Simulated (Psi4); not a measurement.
# BCl2F (dichlorofluoroborane): PBE0/6-311+G(d,p)

What is the vertical ionisation energy of BCl2F (dichlorofluoroborane) at PBE0/6-311+G**? 

The results are computed with Psi4 1.11.

### 1 The molecule

The species is BCl2F (4 atoms), meant as a singlet with charge 0. SMILES: `FB(Cl)Cl`. Geometry: relaxed at PBE0-D4/def2-TZVP.

Bond lengths: F1–B2 1.310 Å, B2–Cl3 1.739 Å, B2–Cl4 1.739 Å. Angles: F1–B2–Cl3 119.3°, F1–B2–Cl4 119.3°, Cl3–B2–Cl4 121.5°.

### 2 Energy and gradient at PBE0/6-311+G(d,p)

Contents of bcl2f.xyz:

```xyz
4
BCl2F
F      0.114370    -1.165320    -0.781190
B      0.007910    -0.080610    -0.054040
Cl    -1.549540     0.373780     0.571420
Cl     1.427260     0.872140     0.263810
```

Contents of calc.py:

```python
import psi4

psi4.set_memory('2200 MB')
psi4.set_num_threads(1)
psi4.set_output_file('run.log', False)

with open('bcl2f.xyz') as f:
    atoms = ''.join(f.readlines()[2:])
m = psi4.geometry('0 1\n' + atoms + 'symmetry c1\nno_reorient\nno_com')

psi4.set_options({
    'puream': True,
    'e_convergence': 1e-09,
    'd_convergence': 1e-08,
    'scf_type': 'pk',
    'dft_radial_points': 99,
    'dft_spherical_points': 590,
})

energy_value, wavefunction = psi4.gradient('pbe0/6-311+G**', return_wfn=True)
print('gradient / Eh bohr^-1')
print(energy_value.np.round(6))
print(f'energy = {wavefunction.energy():.10f} Eh')
for k, v in sorted(psi4.core.scalar_variables().items()):
    print(f'{k:45s} {v:18.10f}')
```

Started as:

```console
$ python calc.py
```

run.log:

```text
[...]
  Running in c1 symmetry.
[...]
  Nuclear repulsion =  181.669072785720488
[...]
  Multiplicity = 1
[...]
  Nalpha       = 24
  Nbeta        = 24
[...]
    Number of basis functions: 104
[...]
   @RKS iter   1: -1044.79122880365367   -1.77725e-01   4.42467e-03 DIIS/ADIIS
[...]
   @RKS iter  10: -1044.86188237109718   -1.00044e-11   3.52410e-09 DIIS
[...]
    Orbital Energies [Eh]
    ---------------------
    Doubly Occupied:
       1A   -101.754758     2A   -101.754758     3A    -24.816360
       4A     -9.566348     5A     -9.566323     6A     -7.300777
       7A     -7.300776     8A     -7.295426     9A     -7.295425
      10A     -7.293649    11A     -7.293648    12A     -6.946049
      13A     -1.295120    14A     -0.909329    15A     -0.878247
      16A     -0.614616    17A     -0.536990    18A     -0.523033
      19A     -0.518697    20A     -0.426566    21A     -0.398845
      22A     -0.384511    23A     -0.366703    24A     -0.349304
[...]
  @RKS Final Energy: -1044.86188237109718
   => Energetics <=
    Nuclear Repulsion Energy =            181.6690727857204877
    One-Electron Energy =               -1804.4985918237848637
    Two-Electron Energy =                 631.3443999199512291
    DFT Exchange-Correlation Energy =     -53.3767632529841478
    Empirical Dispersion Energy =           0.0000000000000000
    VV10 Nonlocal Energy =                  0.0000000000000000
    Total Energy =                      -1044.8618823710971810
[...]
 Multipole Moments:
 ------------------------------------------------------------------------------------
     Multipole            Electronic (a.u.)      Nuclear  (a.u.)        Total (a.u.)
 ------------------------------------------------------------------------------------
 L = 1.  Multiply by 2.5417464519 to convert [e a0] to [Debye]
 Dipole X            :          1.8999714           -1.9083966           -0.0084252
 Dipole Y            :        -19.3589009           19.4447338            0.0858329
 Dipole Z            :        -12.9777950           13.0353308            0.0575358
 Magnitude           :                                                    0.1036757
[...]
  -Total Gradient:
     Atom            X                  Y                   Z
    ------   -----------------  -----------------  -----------------
       1       -0.000315895923     0.003224105672     0.002161560751
       2        0.000285001714    -0.002902953115    -0.001946943323
       3        0.001195697517     0.000036981648    -0.000229292042
       4       -0.001164730577    -0.000358875258     0.000014178688
[...]
```

On the terminal:

```text
gradient / Eh bohr^-1
[[-3.160e-04  3.224e-03  2.162e-03]
 [ 2.850e-04 -2.903e-03 -1.947e-03]
 [ 1.196e-03  3.700e-05 -2.290e-04]
 [-1.165e-03 -3.590e-04  1.400e-05]]
energy = -1044.8618823711 Eh
CURRENT ENERGY                                  -1044.8618823711
CURRENT REFERENCE ENERGY                        -1044.8618823711
DD SOLVATION ENERGY                                 0.0000000000
DFT FUNCTIONAL TOTAL ENERGY                     -1044.8618823711
DFT TOTAL ENERGY                                -1044.8618823711
DFT VV10 ENERGY                                     0.0000000000
DFT XC ENERGY                                     -53.3767632530
GRID ELECTRONS ALPHA                               23.9999999606
GRID ELECTRONS BETA                                23.9999999606
GRID ELECTRONS TOTAL                               47.9999999212
NUCLEAR REPULSION ENERGY                          181.6690727857
ONE-ELECTRON ENERGY                             -1804.4985918238
PCM POLARIZATION ENERGY                             0.0000000000
PE ENERGY                                           0.0000000000
SCF ITERATION ENERGY                            -1044.8618823711
SCF ITERATIONS                                     10.0000000000
SCF TOTAL ENERGY                                -1044.8618823711
TWO-ELECTRON ENERGY                               631.3443999200
XC GRID RADIAL POINTS                              99.0000000000
XC GRID SPHERICAL POINTS                          590.0000000000
XC GRID TOTAL POINTS                           227161.0000000000
```

It took 22 s on 1 thread of Intel Xeon Platinum 8259CL at 2.50GHz (Skylake/Cascade Lake), shared host; peak memory 0.94 GiB.

### 3 The doublet cation

bcl2f.xyz is that of step 2.

Contents of run.py:

```python
import numpy as np
from ase.calculators.psi4 import Psi4
from ase.io import read

a = read('bcl2f.xyz')
calc = Psi4(atoms=a, method='pbe0', basis='6-311+G**', memory='2200MB', num_threads=1, charge=1, multiplicity=2, label='calc', reference='uks')
calc.psi4.set_options({'puream': True, 'e_convergence': 1e-09, 'd_convergence': 1e-08, 'scf_type': 'pk', 'dft_radial_points': 99, 'dft_spherical_points': 590, 'maxiter': 100})
a.calc = calc

forces = a.get_forces()
print(f'energy: {a.get_potential_energy():.6f} eV')
print('forces / eV A^-1')
print(np.round(forces, 5))
```

Started as:

```console
$ python run.py
```

calc.dat:

```text
[...]
  Running in c1 symmetry.
[...]
  Nuclear repulsion =  181.669072785720459
[...]
  Multiplicity = 2
[...]
  Nalpha       = 24
  Nbeta        = 23
[...]
    Number of basis functions: 104
[...]
   @UKS iter   1: -1044.37072094295695    2.42783e-01   3.81939e-03 ADIIS/DIIS
[...]
   @UKS iter  15: -1044.42331257353612   -2.50111e-12   1.24701e-09 DIIS
[...]
   @S^2 Observed:                7.550680505E-01
[...]
    Orbital Energies [Eh]
    ---------------------
    Alpha Occupied:
       1A   -102.061353     2A   -102.061352     3A    -25.042412
       4A     -9.868961     5A     -9.868936     6A     -7.606937
       7A     -7.606937     8A     -7.600000     9A     -7.599999
      10A     -7.594287    11A     -7.594286    12A     -7.195663
      13A     -1.516253    14A     -1.196416    15A     -1.167362
      16A     -0.841822    17A     -0.783612    18A     -0.778540
      19A     -0.743526    20A     -0.678278    21A     -0.675120
      22A     -0.657696    23A     -0.648297    24A     -0.635189
    Alpha Virtual:
      25A     -0.278094    26A     -0.201099    27A     -0.156661
[...]
  @UKS Final Energy: -1044.42331257353612
   => Energetics <=
    Nuclear Repulsion Energy =            181.6690727857204593
    One-Electron Energy =               -1791.4167793342762707
    Two-Electron Energy =                 618.4192723951949802
    DFT Exchange-Correlation Energy =     -53.0948784201750925
    Empirical Dispersion Energy =           0.0000000000000000
    VV10 Nonlocal Energy =                  0.0000000000000000
    Total Energy =                      -1044.4233125735361227
[...]
 Multipole Moments:
 ------------------------------------------------------------------------------------
     Multipole            Electronic (a.u.)      Nuclear  (a.u.)        Total (a.u.)
 ------------------------------------------------------------------------------------
 L = 1.  Multiply by 2.5417464519 to convert [e a0] to [Debye]
 Dipole X            :          0.0250605           -0.0786930           -0.0536325
 Dipole Y            :         -0.2553478            0.8018151            0.5464673
 Dipole Z            :         -0.1711837            0.5375133            0.3663296
 Magnitude           :                                                    0.6600760
[...]
  -Total Gradient:
     Atom            X                  Y                   Z
    ------   -----------------  -----------------  -----------------
       1        0.001817235795    -0.018511296049    -0.012409068492
       2       -0.003489359843     0.035556098060     0.023834821935
       3       -0.004395769964    -0.009397706561    -0.005171864045
       4        0.006067843584    -0.007646581137    -0.006253543665
[...]
```

On the terminal:

```text
energy: -28420.205931 eV
forces / eV A^-1
[[-0.09345  0.95189  0.6381 ]
 [ 0.17943 -1.82837 -1.22564]
 [ 0.22604  0.48325  0.26595]
 [-0.31202  0.3932   0.32157]]
```

Wall time 32 s (1 thread of Intel Xeon Platinum 8259CL at 2.50GHz (Skylake/Cascade Lake), shared host); peak memory 0.95 GiB.

### 4 Summary of results

Level: PBE0/6-311+G**.

| quantity | value |
| --- | --- |
| singlet BCl2F: total energy | -1044.86188 Eh |
| singlet BCl2F: dipole moment | 0.26 D |
| singlet BCl2F: HOMO energy | -9.51 eV |
| singlet BCl2F: LUMO energy | -1.11 eV |
| singlet BCl2F: HOMO–LUMO gap | 8.39 eV |
| singlet BCl2F: largest force on an atom | 0.200 eV/Å |
| doublet cation: total energy | -1044.42331 Eh |
| doublet cation: HOMO energy (highest over α and β) | -16.67 eV |
| doublet cation: LUMO energy (lowest over α and β) | -14.37 eV |
| doublet cation: ⟨S²⟩ | 0.755 |
| doublet cation: largest force on an atom | 2.208 eV/Å |
| vertical ionisation energy (to the doublet cation) | 11.934 eV |

Removing an electron at fixed nuclei costs 11.93 eV (1151 kJ/mol). −ε(HOMO) before ionisation, 9.51 eV, is 2.43 eV below this ionisation energy.
